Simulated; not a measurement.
# Cs3TlS2: a trial structure relaxed, part 2 of 2

The task: take a trial cell of Cs3TlS2 to zero force and stress.

DFT PBE, scalar-relativistic, plane waves, PAW. Earlier steps stand in the parts before.

**4. Final relaxation**

The end of the coarse run is made exact in the group found at a tolerance of 0.06 Å and reduced to its primitive cell.

File input.yaml:

```yaml
crystal:
  lattice:
    - [6.7844901071, 0.0, 0.0]
    - [-3.3922450535, 5.8755407845, 0.0]
    - [0.0, 0.0, 6.9020960341]
  atoms:
    - { symbol: Cs, position: [0.3333333333, 0.6666666667, 0.0] }
    - { symbol: Cs, position: [0.6666666667, 0.3333333333, 0.0] }
    - { symbol: Cs, position: [0.0, 0.0, 0.5] }
    - { symbol: Tl, position: [0.0, 0.0, 0.0] }
    - { symbol: S, position: [0.3333333333, 0.6666666667, 0.5] }
    - { symbol: S, position: [0.6666666667, 0.3333333333, 0.5] }
basis:
  ecutwfc: 420
kpoints:
  mp_grid: { grid: [6, 6, 6] }
hamiltonian:
  xc: pbe
scf:
  occupations: { method: gaussian, width: 0.1 }
output:
  forces: true
  stress: true
  eigenvalues: true
  write_density: true
  write_potential: true
  elf: true
  volumetric_format: npy
relax:
  adjacent_minimum: "off"
  f_tol: 0.01
  max_steps: 80
  cell: { stress_tol: 0.05 }
```

Command:

```
dft run input.yaml --threads 1 --pin off --max-ram 2560MiB --backend cpu --events-out ev --progress --plain --runs-dir out
```

The log of the run:

```text
Warning: RAYON_NUM_THREADS=1 ignored (pool sized by the plan → 1); use --threads N
Engine: dft, x86_64-unknown-linux-gnu
Pseudopotentials: kind: paw
Pseudopotential: Cs, paw, valence charge 9, recommended cutoff 420 eV (normal), Cs.paw
Pseudopotential: Tl, paw, valence charge 13, recommended cutoff 420 eV (normal), Tl.paw
Pseudopotential: S, paw, valence charge 6, recommended cutoff 420 eV (normal), S.paw
Functional definition: PBE
  parameter kappa = 0.804
  parameter beta = 0.06672455060314922
  exchange = pbe_x(kappa = kappa, mu = beta*pi^2/3)
  correlation = pbe_c(beta = beta)
Crystal: 6 atoms, lattice volume = 275.135 Å³
Basis set: ecut = 420 eV, 5375 PW (Γ), exchange–correlation on 96×96×96 points (8 copies of the dense FFT grid, shifted against one another)
Bands: 32, of which v1, the nominal top of the filled ones, is band 26 counted from 1 (25 counted from 0)
Symmetry: 24 space group operations
Space group: P6/mmm (ITA 191), of the structure as read, at distance tolerance 6.5e-5 Å
k-points: 28 of 216
Non-local potential: Cs, projectors of the file, l = 0: 3, l = 1: 2, l = 2: 2, l = 3: 2
Non-local potential: Tl, projectors of the file, l = 0: 2, l = 1: 2, l = 2: 2, l = 3: 1
Non-local potential: S, projectors of the file, l = 0: 2, l = 1: 2, l = 2: 2
PAW form: soft (Blöchl's): semilocal exchange-correlation on the pseudo side does not see the compensation charge
PAW one-centre angular grid: Cs, 194 points (default); XC on 64 Gauss nodes
PAW one-centre angular grid: Tl, 590 points (default); XC on 64 Gauss nodes
PAW one-centre angular grid: S, 110 points (default); XC on 64 Gauss nodes
Initial density: superposition of atomic densities (neutral atoms: chi_scale 0, normalization atom), corrected by the library's trained network
Initial wavefunctions: pseudopotential atomic-orbital guess
Functional: x = pbe(κ = 0.804, μ = 0.2195149727645171), c = pbe(β = 0.06672455060314922)
SCF iter   1: F=—  HF=-30260.680060 eV  |F-HF|=—  |Δ(HF+E_count)|=         —  Δρ=1.93e-2  dr2=6.02e0  ethr=1.77e-3  ⟨swp⟩=10.0  Hψ=4498  notcnv=0
preconditioner: auto → Kerker (q_TF=auto, 2.067 Å⁻¹)  [metal: Δε(μ)=0.017 eV  Ē_g=9.506 eV  σ=0.100 eV  W_gap=0.10  n_scr=40 (ndim 8)  ℏωp=15.2 eV  f_vac=0.000  D(μ)=5.74/eV (n_scr^D=28)]
SCF iter   2: F=—  HF=-30260.373680 eV  |F-HF|=—  |Δ(HF+E_count)|=   3.06e-1  Δρ=4.37e-3  dr2=5.50e-2  ethr=1.77e-3  ⟨swp⟩=1.0  Hψ=1120  notcnv=0
SCF iter   3: F=—  HF=-30260.367654 eV  |F-HF|=—  |Δ(HF+E_count)|=   6.03e-3  Δρ=2.34e-3  dr2=2.57e-2  ethr=1.06e-4  ⟨swp⟩=1.0  Hψ=882  notcnv=0  defer=4
SCF iter   4: F=—  HF=-30260.364637 eV  |F-HF|=—  |Δ(HF+E_count)|=   3.02e-3  Δρ=5.61e-4  dr2=2.53e-3  ethr=4.93e-5  ⟨swp⟩=2.0  Hψ=1403  notcnv=0  defer=5
SCF iter   5: F=—  HF=-30260.364816 eV  |F-HF|=—  |Δ(HF+E_count)|=   1.78e-4  Δρ=1.74e-4  dr2=4.87e-4  ethr=4.87e-6  ⟨swp⟩=1.4  Hψ=897  notcnv=0  defer=5
SCF iter   6: F=—  HF=-30260.364815 eV  |F-HF|=—  |Δ(HF+E_count)|=   8.18e-7  Δρ=5.13e-5  dr2=3.31e-5  ethr=9.36e-7  ⟨swp⟩=1.8  Hψ=922  notcnv=0  defer=5
SCF iter   7: F=—  HF=-30260.364852 eV  |F-HF|=—  |Δ(HF+E_count)|=   3.71e-5  Δρ=1.64e-5  dr2=1.46e-6  ethr=6.37e-8  ⟨swp⟩=2.0  Hψ=1124  notcnv=0  defer=11
SCF iter   8: F=—  HF=-30260.364852 eV  |F-HF|=—  |Δ(HF+E_count)|=   3.03e-7  Δρ=5.31e-6  dr2=2.34e-7  ethr=2.81e-9  ⟨swp⟩=2.0  Hψ=1541  notcnv=0  defer=12
SCF iter   9: F=-30260.364852 eV  HF=-30260.364852 eV  |F-HF|=1.91e-8  |Δ(HF+E_count)|=   1.48e-8  Δρ=1.86e-6  dr2=3.80e-8  ethr=1.92e-10  ⟨swp⟩=13.0  Hψ=6733  notcnv=0
SCF 1 converged in 9 iterations: F = -30260.364852 eV  dr2 = 3.80e-8
relax step   1: F+E_penalty+E_count = -30260.36485220 eV  Δ(F+E_penalty+E_count) = +0.000e0 eV  max|allowed force component| = 9.445e-18 eV/Å  Δτ_max = 0.0000 Å  P = +0.091 GPa  Ω = 275.135 Å³  (9 SCF iters, dr2 threshold 1.00e-7 eV, accepted)
Crystal: 6 atoms, lattice volume = 275.976 Å³
Basis set: ecut = 420 eV, 5399 PW (Γ), exchange–correlation on 96×96×96 points (8 copies of the dense FFT grid, shifted against one another)
Initial density: handed on by an earlier stage of this run
Initial wavefunctions: those handed on with the density
iter 1 solved again at ethr=3.81e-5 eV; its pass at ethr=3.10e-3 eV (dr2=1.98e-2 eV) is discarded
SCF iter   1: F=—  HF=-30260.367696 eV  |F-HF|=—  |Δ(HF+E_count)|=         —  Δρ=1.17e-3  dr2=1.98e-2  ethr=3.81e-5  ⟨swp⟩=2.0  Hψ=3670  notcnv=0
preconditioner: auto → Kerker (q_TF=auto, 2.066 Å⁻¹)  [metal: Δε(μ)=0.005 eV  Ē_g=9.457 eV  σ=0.100 eV  W_gap=0.03  n_scr=40 (ndim 8)  ℏωp=15.2 eV  f_vac=0.000  D(μ)=15.83/eV (n_scr^D=150)]
SCF iter   2: F=—  HF=-30260.367110 eV  |F-HF|=—  |Δ(HF+E_count)|=   5.86e-4  Δρ=2.72e-4  dr2=9.12e-4  ethr=3.81e-5  ⟨swp⟩=1.0  Hψ=896  notcnv=0
SCF iter   3: F=—  HF=-30260.367086 eV  |F-HF|=—  |Δ(HF+E_count)|=   2.45e-5  Δρ=1.31e-4  dr2=7.54e-5  ethr=1.75e-6  ⟨swp⟩=1.0  Hψ=896  notcnv=0
SCF iter   4: F=—  HF=-30260.367115 eV  |F-HF|=—  |Δ(HF+E_count)|=   2.96e-5  Δρ=2.58e-5  dr2=4.12e-6  ethr=1.45e-7  ⟨swp⟩=2.1  Hψ=1377  notcnv=0
SCF iter   5: F=—  HF=-30260.367116 eV  |F-HF|=—  |Δ(HF+E_count)|=   8.13e-7  Δρ=9.32e-6  dr2=4.73e-7  ethr=7.92e-9  ⟨swp⟩=2.1  Hψ=1156  notcnv=0
SCF iter   6: F=-30260.367116 eV  HF=-30260.367116 eV  |F-HF|=6.67e-9  |Δ(HF+E_count)|=   2.88e-8  Δρ=2.62e-6  dr2=4.04e-8  ethr=2.47e-10  ⟨swp⟩=10.5  Hψ=6678  notcnv=0
SCF 2 converged in 6 iterations: F = -30260.367116 eV  dr2 = 4.04e-8
relax step   2: F+E_penalty+E_count = -30260.36711630 eV  Δ(F+E_penalty+E_count) = -2.264e-3 eV  max|allowed force component| = 5.975e-18 eV/Å  Δτ_max = 0.0000 Å  P = +0.087 GPa  Ω = 275.976 Å³  energy of the carried Pulay correction = -2.489e-5 eV  (6 SCF iters, dr2 threshold 1.28e-7 eV, accepted)
Crystal: 6 atoms, lattice volume = 279.814 Å³
Basis set: ecut = 420 eV, 5507 PW (Γ), exchange–correlation on 96×96×96 points (8 copies of the dense FFT grid, shifted against one another)
iter 1 solved again at ethr=2.54e-4 eV; its pass at ethr=3.10e-3 eV (dr2=1.32e-1 eV) is discarded
SCF iter   1: F=—  HF=-30260.374882 eV  |F-HF|=—  |Δ(HF+E_count)|=         —  Δρ=3.01e-3  dr2=1.32e-1  ethr=2.54e-4  ⟨swp⟩=1.0  Hψ=4683  notcnv=0
preconditioner: auto → Kerker (q_TF=auto, 2.061 Å⁻¹)  [metal: Δε(μ)=0.009 eV  Ē_g=9.458 eV  σ=0.100 eV  W_gap=0.05  n_scr=40 (ndim 8)  ℏωp=15.1 eV  f_vac=0.000  D(μ)=16.14/eV (n_scr^D=150)]
SCF iter   2: F=—  HF=-30260.369843 eV  |F-HF|=—  |Δ(HF+E_count)|=   5.04e-3  Δρ=6.52e-4  dr2=5.11e-3  ethr=2.53e-4  ⟨swp⟩=1.0  Hψ=896  notcnv=0
SCF iter   3: F=—  HF=-30260.369659 eV  |F-HF|=—  |Δ(HF+E_count)|=   1.84e-4  Δρ=3.17e-4  dr2=5.04e-4  ethr=9.83e-6  ⟨swp⟩=1.0  Hψ=897  notcnv=0
SCF iter   4: F=—  HF=-30260.369685 eV  |F-HF|=—  |Δ(HF+E_count)|=   2.65e-5  Δρ=7.23e-5  dr2=5.31e-5  ethr=9.70e-7  ⟨swp⟩=2.4  Hψ=1482  notcnv=0
SCF iter   5: F=—  HF=-30260.369715 eV  |F-HF|=—  |Δ(HF+E_count)|=   2.96e-5  Δρ=3.10e-5  dr2=8.54e-6  ethr=1.02e-7  ⟨swp⟩=2.4  Hψ=1563  notcnv=0
SCF iter   6: F=—  HF=-30260.369715 eV  |F-HF|=—  |Δ(HF+E_count)|=   1.66e-7  Δρ=1.17e-5  dr2=7.60e-7  ethr=1.64e-8  ⟨swp⟩=2.2  Hψ=1256  notcnv=0
SCF iter   7: F=—  HF=-30260.369715 eV  |F-HF|=—  |Δ(HF+E_count)|=   1.73e-7  Δρ=3.79e-6  dr2=1.34e-7  ethr=1.44e-10  ⟨swp⟩=11.1  Hψ=6792  notcnv=0
SCF iter   8: F=-30260.369715 eV  HF=-30260.369715 eV  |F-HF|=6.77e-9  |Δ(HF+E_count)|=   2.08e-9  Δρ=2.14e-6  dr2=2.45e-8  ethr=1.44e-10  ⟨swp⟩=8.2  Hψ=5652  notcnv=0
SCF 3 converged in 8 iterations: F = -30260.369715 eV  dr2 = 2.45e-8
relax step   3: F+E_penalty+E_count = -30260.36971501 eV  Δ(F+E_penalty+E_count) = -2.599e-3 eV  max|allowed force component| = 1.860e-17 eV/Å  Δτ_max = 0.0000 Å  P = +0.010 GPa  Ω = 279.814 Å³  energy of the carried Pulay correction = -1.382e-4 eV  (8 SCF iters, dr2 threshold 7.47e-8 eV, accepted)
Initial wavefunctions: pseudopotential atomic-orbital guess (no wavefunctions were taken with the density)
iter 1 solved again at ethr=2.52e-6 eV; its pass at ethr=3.10e-3 eV (dr2=1.31e-3 eV) is discarded
SCF iter   1: F=—  HF=-30260.369822 eV  |F-HF|=—  |Δ(HF+E_count)|=         —  Δρ=1.28e-5  dr2=1.13e-7  ethr=2.52e-6  ⟨swp⟩=3.0  Hψ=6393  notcnv=0
eigensolver tolerance schedule: the retry pair's looser diagonalisation over-reported the residual by 11614.35 of it (diagonalisation noise at an unbounded share of the residual, at the tolerance the schedule requests for it); recorded, not acted on — ethr = c·dr2/N_el stays at c = 1.0e-1
preconditioner: auto → Kerker (q_TF=auto, 2.061 Å⁻¹)  [metal: Δε(μ)=0.004 eV  Ē_g=9.450 eV  σ=0.100 eV  W_gap=0.02  n_scr=40 (ndim 8)  ℏωp=15.1 eV  f_vac=0.000  D(μ)=16.09/eV (n_scr^D=150)]
SCF iter   2: F=—  HF=-30260.369851 eV  |F-HF|=—  |Δ(HF+E_count)|=   2.91e-5  Δρ=6.44e-6  dr2=3.51e-8  ethr=2.17e-10  ⟨swp⟩=3.1  Hψ=2325  notcnv=0
SCF iter   3: F=—  HF=-30260.369852 eV  |F-HF|=—  |Δ(HF+E_count)|=   6.32e-7  Δρ=2.32e-6  dr2=1.09e-8  ethr=6.74e-11  ⟨swp⟩=2.0  Hψ=1479  notcnv=0
SCF iter   4: F=—  HF=-30260.369852 eV  |F-HF|=—  |Δ(HF+E_count)|=   7.23e-8  Δρ=5.35e-7  dr2=3.24e-9  ethr=2.10e-11  ⟨swp⟩=2.1  Hψ=1091  notcnv=0
SCF iter   5: F=—  HF=-30260.369852 eV  |F-HF|=—  |Δ(HF+E_count)|=  2.69e-10  Δρ=2.55e-7  dr2=6.25e-10  ethr=6.24e-12  ⟨swp⟩=2.4  Hψ=1285  notcnv=0
SCF iter   6: F=-30260.369852 eV  HF=-30260.369852 eV  |F-HF|=3.64e-12  |Δ(HF+E_count)|=  4.37e-11  Δρ=3.70e-8  dr2=1.38e-11  ethr=1.00e-12  ⟨swp⟩=6.6  Hψ=5543  notcnv=0
SCF 4 converged in 6 iterations: F = -30260.369852 eV  dr2 = 1.38e-11
relax step   4: F+E_penalty+E_count = -30260.36985205 eV  Δ(F+E_penalty+E_count) = -1.370e-4 eV  max|allowed force component| = 2.313e-17 eV/Å  Δτ_max = 0.0000 Å  P = +0.010 GPa  Ω = 279.814 Å³  stress off target by 1.32e-2 GPa  SCF on the basis re-selected at this cell (its energy is not comparable with the rows above)  (6 SCF iters)
basis re-selected at this cell: Δ(F+E_penalty+E_count) = -1.370e-4 eV, ΔP = -0.000 GPa vs the last step (what re-selecting the basis moved, of the pressure what is left beyond the Pulay correction that the steps carried, after the strain that the cell walked since its last selection, with what the two solves' SCF thresholds leave and, on support functions, any second-order correction that the steps lacked; it is no measure of the basis error at this ecutwfc). This SCF's stress stands 1.32e-2 GPa from its target on what of the cell is left free (relax.cell.stress_tol is 5.00e-2 GPa) and its largest allowed force component is 2.31e-17 eV/Å (relax.f_tol is 1.00e-2 eV/Å): within both
SCF converged after 6 iterations
Free energy (F): -30260.369852 eV
Harris-Foulkes:  -30260.369852 eV  (|F-HF|=3.64e-12)
Internal energy: -30260.289414 eV  (E = F + TS)
E sigma→0 (E₀):  -30260.329633 eV
Entropy (-TS):   -0.080438 eV (-13.406 meV/atom)
Fermi energy:    4.063242 eV
--- Per-component energies (eV) ---
  E_band       = -270.623579
  E_kinetic    = 968.530530
  E_local      = -2408.903058  (includes V_loc(G=0)·N_el)
  E_nonlocal   = 464.780865
  E_hartree    = 869.897045
  E_xc         = -944.722332
  E_vxc        = -691.795896  (∫ρ·V_xc dr)
  E_paw        = -26563.577050  (= ΣΔE_a)
  E_vpaw       = -343.030151  (= ΣTr[D̂ρ^β])
  E_aug_tail   = 0.000032  (compensation charges beyond the density's cutoff)
  E_ewald      = -2646.295447
  E_smearing   = -0.080438  (= −TS)
  E_closure    = 0.000000  (closes the sum)
  Σ components = -30260.369852   (vs F -30260.369852, Δ=0.00e0)
--- Forces (eV/Å), atoms counted from 1 ---
  atom   1  Cs     0.00000000     0.00000000     0.00000000
  atom   2  Cs    -0.00000000    -0.00000000     0.00000000
  atom   3  Cs    -0.00000000     0.00000000     0.00000000
  atom   4  Tl    -0.00000000     0.00000000     0.00000000
  atom   5  S      0.00000000     0.00000000     0.00000000
  atom   6  S     -0.00000000    -0.00000000     0.00000000
  max |Σ_I F_I| component: 7.89e-31 eV/Å
--- Stress (GPa, compression-positive) ---
        0.013191       0.000000       0.000000
        0.000000       0.013191      -0.000000
        0.000000      -0.000000       0.003345
  P = ⅓ Tr σ = 0.0099 GPa (0.099 kbar)
--- Band table (eV; the first three rows and the last of 28) ---
  k-point 0: bands = ["-18.2264", "-18.0614", "-17.8502", "-8.5671", "-8.4925", "-8.4925", "-8.4050", "-8.4050", "-6.3900", "-6.0972", "-5.4997", "-5.4997", "-5.1899", "-4.8708", "-4.8562", "-4.8562", "-4.6743", "-4.5152", "-4.5152", "-2.8558", "2.9748", "2.9748", "3.5577", "3.9648", "3.9648", "3.9898", "4.4022", "4.4022", "5.7437", "6.5492", "7.5308", "7.5308"]
  k-point 1: bands = ["-18.2263", "-18.0613", "-17.8495", "-8.5850", "-8.4931", "-8.4931", "-8.4050", "-8.4050", "-6.4424", "-6.1459", "-5.4993", "-5.4993", "-5.2102", "-4.8528", "-4.8528", "-4.8010", "-4.5942", "-4.5158", "-4.5158", "-2.6993", "2.9506", "2.9506", "3.3565", "3.8221", "3.9656", "3.9656", "4.3258", "4.3258", "5.2020", "6.6751", "7.6955", "7.6955"]
  k-point 2: bands = ["-18.2259", "-18.0611", "-17.8480", "-8.6203", "-8.4944", "-8.4944", "-8.4050", "-8.4050", "-6.5339", "-6.2315", "-5.4985", "-5.4985", "-5.2617", "-4.8460", "-4.8460", "-4.6505", "-4.5170", "-4.5170", "-4.4437", "-2.3786", "2.9040", "2.9040", "2.9980", "3.5137", "3.9795", "3.9795", "4.1749", "4.1749", "4.3753", "6.8843", "8.0723", "8.0723"]
  k-point 27: bands = ["-18.1443", "-18.1443", "-17.8470", "-8.6417", "-8.4956", "-8.4956", "-8.3943", "-8.3943", "-6.4499", "-6.4499", "-5.8413", "-5.1922", "-5.1922", "-5.1216", "-4.6803", "-4.5216", "-4.5216", "-4.4320", "-4.4320", "-2.0229", "2.5927", "3.0099", "3.0099", "3.4901", "3.4901", "4.0805", "4.2189", "4.2808", "4.2808", "7.2353", "7.2353", "7.3166"]
--- Relaxed structure (3 steps of the walk, 3 accepted, 1 SCFs on fresh bases) ---
  F+E_penalty+E_count = -30260.36985205 eV   max|allowed force component| = 2.313e-17 eV/Å   (the final SCF, on the basis selected at the relaxed cell)
  cell:  # Å, volume = 279.8140 Å³
    - [6.8572533600144014, -2.9177049771842274e-11, 0.0]
    - [-3.428626679981933, 5.938555609973259, 0.0]
    - [0.0, 0.0, 6.871291151910554]
  atoms:
    - { symbol: Cs, position: [0.33333333333333337, 0.6666666666666667, 0.0] }
    - { symbol: Cs, position: [0.6666666666666667, 0.33333333333333337, 0.0] }
    - { symbol: Cs, position: [-3.4271775932454293e-35, 3.8697157910042865e-35, 0.5000000000000001] }
    - { symbol: Tl, position: [3.61342631570836e-35, -5.0078674940851e-36, 0.0] }
    - { symbol: S, position: [0.33333333333333337, 0.6666666666666667, 0.5000000000000001] }
    - { symbol: S, position: [0.6666666666666667, 0.33333333333333337, 0.5000000000000001] }
```

It took 34 s on 1 thread of AMD EPYC 9R14 (Zen 4), shared host; peak memory 0.67 GiB.

Step by step:

```csv
step,energy from step 1 (eV/cell),largest force component (eV/Å),pressure (GPa),volume (Å³)
1,0.0000,0.0000,0.09,275.14
2,-0.0023,0.0000,0.09,275.98
3,-0.0049,0.0000,0.01,279.81
4,-0.0050,0.0000,0.01,279.81
```

Step 1 is the start. Step 4 repeats the geometry before it on a plane-wave basis chosen anew for that cell, so its energy need not be comparable with the rows above.

|  | before | after | change |
| --- | --- | --- | --- |
| a (Å) | 6.784 | 6.857 | +1.1 % |
| b (Å) | 6.784 | 6.857 | +1.1 % |
| c (Å) | 6.902 | 6.871 | -0.4 % |
| volume (Å³/atom) | 45.86 | 46.64 | +1.7 % |
| shortest distance (Å) | 3.451 | 3.436 | -0.4 % |
| space group (0.01 Å) | P6/mmm | P6/mmm | same |

The run keeps the 24 symmetry operations of the start, so it could not have lowered the symmetry.

Density in a lattice plane of the grid's cell (edges 6.86 and 6.86 Å, at 0.000 of the third edge), which holds Cs and Tl.

Values in e/Å³, 12 rows by 12 columns:
```
3.30 0.74 0.12 0.04 0.06 0.12 0.12 0.06 0.04 0.12 0.73 3.24
0.42 0.12 0.06 0.13 0.49 0.76 0.48 0.13 0.05 0.12 0.40 0.73
0.07 0.04 0.13 0.76 1.00 1.04 0.75 0.13 0.04 0.07 0.12 0.12
0.03 0.06 0.49 1.00 0.03 1.00 0.49 0.07 0.03 0.04 0.05 0.04
0.03 0.12 0.76 1.04 1.00 0.76 0.13 0.03 0.07 0.13 0.13 0.06
0.04 0.12 0.48 0.75 0.49 0.13 0.04 0.13 0.49 0.75 0.48 0.12
0.03 0.06 0.13 0.13 0.07 0.03 0.13 0.76 1.00 1.04 0.76 0.12
0.03 0.04 0.05 0.04 0.03 0.07 0.49 1.00 0.03 1.00 0.49 0.06
0.07 0.12 0.12 0.07 0.04 0.13 0.75 1.04 1.00 0.76 0.13 0.04
0.42 0.73 0.40 0.12 0.05 0.13 0.48 0.76 0.49 0.13 0.06 0.12
3.30 3.24 0.73 0.12 0.04 0.06 0.12 0.12 0.06 0.04 0.12 0.74
9.09 3.30 0.42 0.07 0.03 0.03 0.04 0.03 0.03 0.07 0.42 3.30
```
Columns run along the first of these edges and rows up along the second, over one cell in 12 and 12 even steps from the bottom left corner. Atoms in the plane (fractional): Cs at (0.33, 0.67), Cs at (0.67, 0.33), Tl at (0.00, 1.00).

ELF in the same plane.

Ten even steps from '0' (0.02) to '9' (0.89):
```
014443100011110002344310
344431013577642002444422
444310268999973002444444
442103799999984102344444
320148996479984002334443
100389830059972001111111
002799500179951000000000
004899524899610001222100
015999989996100257777530
015899999851015899999851
003577775200169998999951
000122210001699842599840
000000000015997100599720
111111110027995003898300
334443320048997469984102
444444320148999999730124
444444420037999986201344
322444420024677531013444
001344320001111000134441
002444310000000001344420
```
Columns run along the first of these edges and rows up along the second, over one cell in 24 and 20 even steps from the bottom left corner. Atoms in the plane (fractional): Cs at (0.33, 0.67), Cs at (0.67, 0.33), Tl at (0.00, 1.00).

Both are smooth fields of the valence electrons: close to the nuclei they are not physical.

Outside the cores ELF peaks at 0.91 beside S, off the lines to its neighbours, 0.9 Å from S.

**5. Summary of results**

This closing draws on all 2 parts. Changes of volume or cell count from the first structure of part 1.

```
                              quantity                                                                       value
symmetry at the end (tolerance 0.05 Å)                                                space group P6/mmm (No. 191)
                     conventional cell  a = 6.857 Å, b = 6.857 Å, c = 6.871 Å, α = 90.00°, β = 90.00°, γ = 120.00°
                                volume                                                               46.64 Å³/atom
              energy over the elements                                                               +0.04 eV/atom
                       gap on the mesh                                                                none (metal)
```

**Reading.** The space group P6/mmm (No. 191) is kept, and the volume per atom grows by 23.5 % from the first guess. The formation energy of this structure is too near zero to say whether it is bound against the elements. No finished test with a distortion of lower symmetry is shown, so the end may be a saddle point. Spin-orbit coupling is left out for Tl.
